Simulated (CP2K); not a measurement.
**GaSiH7O (SMILES [SiH3][OH+][GaH3-]) at PM6**

Aim: the vertical ionisation energy of GaSiH7O at PM6, from 2 runs. 

The calculation is run with CP2K 2026.2.

3 further runs of the same task are left out: 1 that didn't finish, 2 set aside as unsound or not needed.

**1. The molecule**

GaSiH7O has 10 atoms, charge 0, and is taken as a singlet. SMILES: `[SiH3][OH+][GaH3-]`. The coordinates come from a PBE0-D4/def2-TZVP relaxation.

Bond lengths: Si1–O2 1.685 Å, O2–Ga3 2.176 Å, Si1–H4 1.485 Å, Si1–H5 1.480 Å, Si1–H6 1.475 Å, O2–H7 0.960 Å, Ga3–H8 1.571 Å, Ga3–H9 1.583 Å, Ga3–H10 1.578 Å. Some angles: Si1–O2–Ga3 118.1°, Si1–O2–H7 117.7°, Ga3–O2–H7 112.1°, O2–Si1–H4 106.7°, O2–Si1–H5 110.5°, O2–Si1–H6 105.9°, O2–Ga3–H8 100.1°, O2–Ga3–H9 92.2°, O2–Ga3–H10 95.6°, H4–Si1–H5 110.0°.

**2. Energy and forces at PM6**

Contents of gas.inp:

```
&GLOBAL
    PROJECT_NAME gas
    RUN_TYPE ENERGY_FORCE
    PRINT_LEVEL MEDIUM
&END GLOBAL

&FORCE_EVAL
    METHOD QUICKSTEP
    &DFT
        &QS
            METHOD PM6
            EPS_DEFAULT 1.0E-10
            &SE
                &COULOMB
                    CUTOFF [angstrom] 50
                    RC_RANGE [angstrom] 0
                &END COULOMB
                &EXCHANGE
                    CUTOFF [angstrom] 50
                    RC_RANGE [angstrom] 0
                &END EXCHANGE
            &END SE
        &END QS
        # cluster boundary conditions
        &POISSON
            PERIODIC NONE
            POISSON_SOLVER ANALYTIC
        &END POISSON
        # SCF settings
        &SCF
            SCF_GUESS ATOMIC
            EPS_SCF 1.0E-06
            MAX_SCF 150
            ADDED_MOS 8
            &DIAGONALIZATION
                ALGORITHM STANDARD
            &END DIAGONALIZATION
            &MIXING
                METHOD DIRECT_P_MIXING
                ALPHA 0.4
            &END MIXING
        &END SCF
        &PRINT
            &MOMENTS
                PERIODIC F
                REFERENCE COM
                MAX_MOMENT 1
            &END MOMENTS
            &MO ON
                ENERGIES T
                OCCUPATION_NUMBERS T
                NDIGITS 6
                &EACH
                    QS_SCF 0
                &END EACH
                ADD_LAST NUMERIC
            &END MO
            &HIRSHFELD OFF
            &END HIRSHFELD
        &END PRINT
    &END DFT
    &SUBSYS
        # vacuum box
        &CELL
            ABC 11.7 12.1 12.9
            PERIODIC NONE
        &END CELL
        &COORD
            Si    -0.484700     0.680100    -1.289300
            O     -0.772200    -0.233700     0.097500
            Ga     0.882100    -0.551000     1.475200
            H     -1.767100     0.740000    -2.035000
            H      0.556000     0.040700    -2.124900
            H     -0.069600     2.013200    -0.814500
            H     -1.323900    -1.014800     0.010100
            H      0.306600     0.146600     2.760300
            H      1.885600     0.253500     0.552600
            H      0.870300    -2.125600     1.370900
        &END COORD
        &TOPOLOGY
            &CENTER_COORDINATES
            &END CENTER_COORDINATES
        &END TOPOLOGY
    &END SUBSYS
    # extra output
    &PRINT
        &FORCES ON
        &END FORCES
    &END PRINT
&END FORCE_EVAL
```

Command:

```bash
$ OMP_NUM_THREADS=1 cp2k.psmp -i gas.inp -o gas.out
```

What it wrote:

```text
CP2K| version string:                                       CP2K version 2026.2
[...]
 GLOBAL| Method name                                                        CP2K
[...]
 GLOBAL| Run type                                                   ENERGY_FORCE
[...]
                             - Atoms:                                         10
[...]
                             - Spherical basis functions:                     24
[...]
 Number of electrons:                                                         20
[...]
     1 P_Mix/Diag. 0.40E+00    0.0     0.81037877       -14.2755698482 -1.43E+01
[...]
    16 DIIS/Diag.  0.20E-06    0.0     0.00000083       -19.1204566955 -5.42E-11
  *** SCF run converged in    16 steps ***
  Core-core repulsion energy [eV]:                            882.77889288629785
  Core Hamiltonian energy [eV]:                              -823.97776592930211
  Two-electron integral energy [eV]:                        -1158.19042722042104
  Electronic energy [eV]:                                   -1403.07297953951252
  Total energy [eV]:                                         -520.29408665321478
  Atomic reference energy [eV]:                               517.40527371894188
  Heat of formation [kcal/mol]:                               -66.61761412631162
[...]
 SE_DIPOLE| Moment [Debye]          2.34086808       0.32849738       2.75067575
 SE_DIPOLE| Derivative [a.u.]       0.00000000       0.00000000       0.00000000
 ENERGY| Total FORCE_EVAL ( QS ) energy [hartree]            -19.120456695475372
 FORCES| Atomic forces [hartree/bohr]
 FORCES|   Atom     x               y               z               |f|
 FORCES|      1  1.43675139E-02  2.22912402E-02 -1.42737345E-02   3.01175089E-02
 FORCES|      2  2.70900622E-03 -1.66898643E-02  9.17074533E-03   1.92351983E-02
 FORCES|      3  4.93488026E-04  2.42724852E-03 -8.77705176E-03   9.11985216E-03
 FORCES|      4  4.19898305E-03 -2.67961710E-03  5.20095562E-03   7.20150997E-03
 FORCES|      5 -4.46530622E-03  7.46488391E-04  2.82984804E-03   5.33893664E-03
 FORCES|      6 -1.65209188E-03 -2.14100652E-03 -2.05573821E-03   3.39696572E-03
 FORCES|      7 -5.54000503E-03 -6.58062775E-03  1.23155773E-02   1.50223088E-02
 FORCES|      8  8.85904729E-03 -1.28611549E-02 -2.54565985E-02   2.98652044E-02
 FORCES|      9 -1.84025063E-02 -1.56031576E-02  1.90874788E-02   3.07643074E-02
 FORCES|     10 -5.68129069E-04  3.10904510E-02  1.95851791E-03   3.11572577E-02
 FORCES| Sum    -3.53883589E-16  9.71445147E-17  5.27355937E-16
 FORCES| Total atomic force                                       6.42475630E-16
[...]
```

It took 0.22 s on 1 thread of Arm Neoverse V2, shared host.

**3. The doublet cation, same level**

Contents of mol.inp:

```
&global
   project_name mol
   run_type ENERGY_FORCE
   print_level MEDIUM
&end global
&force_eval
   method Quickstep
   &dft
      charge 1
      multiplicity 2
      unrestricted_kohn_sham T
      &qs
         method PM6
         eps_default 1.0E-10
         &se
            &coulomb
               cutoff [angstrom] 50
               rc_range [angstrom] 0
            &end coulomb
            &exchange
               cutoff [angstrom] 50
               rc_range [angstrom] 0
            &end exchange
         &end se
      &end qs
      &poisson
         periodic NONE
         poisson_solver ANALYTIC
      &end poisson
      &scf
         scf_guess ATOMIC
         eps_scf 1.0E-06
         max_scf 30
         &ot ON
            minimizer DIIS
            preconditioner FULL_ALL
         &end ot
         &outer_scf
            eps_scf 1.0E-06
            max_scf 5
         &end outer_scf
      &end scf
      ! extra output
      &print
         &moments
            periodic F
            reference COM
            max_moment 1
         &end moments
         &mo_cubes
            nlumo 1
            nhomo -1
            write_cube F
         &end mo_cubes
         &hirshfeld OFF
         &end hirshfeld
      &end print
   &end dft
   &subsys
      &cell
         abc [angstrom] 11.7 12.1 12.9
         periodic NONE
      &end cell
      &coord
         Si    -0.484700     0.680100    -1.289300
         O     -0.772200    -0.233700     0.097500
         Ga     0.882100    -0.551000     1.475200
         H     -1.767100     0.740000    -2.035000
         H      0.556000     0.040700    -2.124900
         H     -0.069600     2.013200    -0.814500
         H     -1.323900    -1.014800     0.010100
         H      0.306600     0.146600     2.760300
         H      1.885600     0.253500     0.552600
         H      0.870300    -2.125600     1.370900
      &end coord
      &topology
         &center_coordinates
         &end center_coordinates
      &end topology
   &end subsys
   ! extra output
   &print
      &forces ON
      &end forces
   &end print
&end force_eval
```

Command:

```bash
$ OMP_NUM_THREADS=1 cp2k.psmp mol.inp > mol.out
```

What it wrote:

```text
CP2K| version string:                                       CP2K version 2026.2
[...]
 GLOBAL| Method name                                                        CP2K
[...]
 GLOBAL| Run type                                                   ENERGY_FORCE
[...]
                             - Atoms:                                         10
[...]
                             - Spherical basis functions:                     24
[...]
 Number of electrons:                                                         10
[...]
     1 OT DIIS     0.15E+00    0.0     0.14833060       -15.3607510324 -1.54E+01
[...]
    20 OT DIIS     0.15E+00    0.0     0.00000093       -18.7203523361 -2.64E-09
  *** SCF run converged in    20 steps ***
  Core-core repulsion energy [eV]:                            882.77889288629785
  Core Hamiltonian energy [eV]:                              -804.14514222902073
  Two-electron integral energy [eV]:                        -1176.08088800890300
  Electronic energy [eV]:                                   -1392.18558623347212
  Total energy [eV]:                                         -509.40669334717444
  Atomic reference energy [eV]:                               517.40527371894188
  Heat of formation [kcal/mol]:                               184.45165986450203
[...]
 SE_DIPOLE| Moment [Debye]          0.02202397       0.35765652       0.58088262
 SE_DIPOLE| Derivative [a.u.]       0.00000000       0.00000000       0.00000000
 *** WARNING in qs_scf_post_se.F:140 :: Printing of MO cube files not ***
 *** implemented for Semi-Empirical method.                           ***
 ENERGY| Total FORCE_EVAL ( QS ) energy [hartree]            -18.720352336177360
 FORCES| Atomic forces [hartree/bohr]
 FORCES|   Atom     x               y               z               |f|
 FORCES|      1  6.86688710E-03  3.62866224E-02 -4.43795607E-02   5.77357646E-02
 FORCES|      2  2.60513712E-02 -2.50060338E-02  4.11582379E-02   5.47537781E-02
 FORCES|      3 -5.67528054E-02 -5.09902229E-02  5.40195767E-04   7.62966288E-02
 FORCES|      4  3.04186729E-03 -2.42309502E-03  4.82813096E-03   6.19961246E-03
 FORCES|      5 -1.47351989E-03 -1.68495662E-03  7.61677205E-03   7.93886365E-03
 FORCES|      6  1.88224571E-03 -3.65320028E-03  4.42024444E-03   6.03550181E-03
 FORCES|      7 -1.25641296E-02 -1.16758372E-02  8.36258895E-03   1.90818086E-02
 FORCES|      8  1.16348542E-02  1.54058239E-02 -1.08798916E-02   2.21603539E-02
 FORCES|      9  1.42926447E-02  2.00903243E-02 -6.06335251E-03   2.53902553E-02
 FORCES|     10  7.02058470E-03  2.36505753E-02 -5.60336513E-03   2.52989332E-02
 FORCES| Sum    -1.87350135E-16  2.70616862E-16  2.07299455E-16
 FORCES| Total atomic force                                       3.88981521E-16
[...]
```

It took 0.8 s on 1 thread of Arm Neoverse V2, shared host.

**4. Outcome**

At PM6:

| quantity | value |
| --- | --- |
| singlet GaSiH7O: total energy | -19.12046 Eh |
| singlet GaSiH7O: dipole moment | 3.63 D |
| singlet GaSiH7O: HOMO energy | -11.17 eV |
| singlet GaSiH7O: LUMO energy | -0.52 eV |
| singlet GaSiH7O: HOMO–LUMO gap | 10.65 eV |
| singlet GaSiH7O: heat of formation at this unrelaxed shape | -66.6 kcal/mol |
| singlet GaSiH7O: largest force on an atom | 1.602 eV/Å |
| doublet cation: total energy | -18.72035 Eh |
| doublet cation: heat of formation at this unrelaxed shape | 184.5 kcal/mol |
| doublet cation: largest force on an atom | 3.923 eV/Å |
| vertical ionisation energy (to the doublet cation) | 10.887 eV |

In words: Removing an electron at fixed nuclei costs 10.89 eV (251 kcal/mol). The largest force (singlet GaSiH7O) is 1.60 eV/Å: the shape isn't a stationary point for this species at this level.
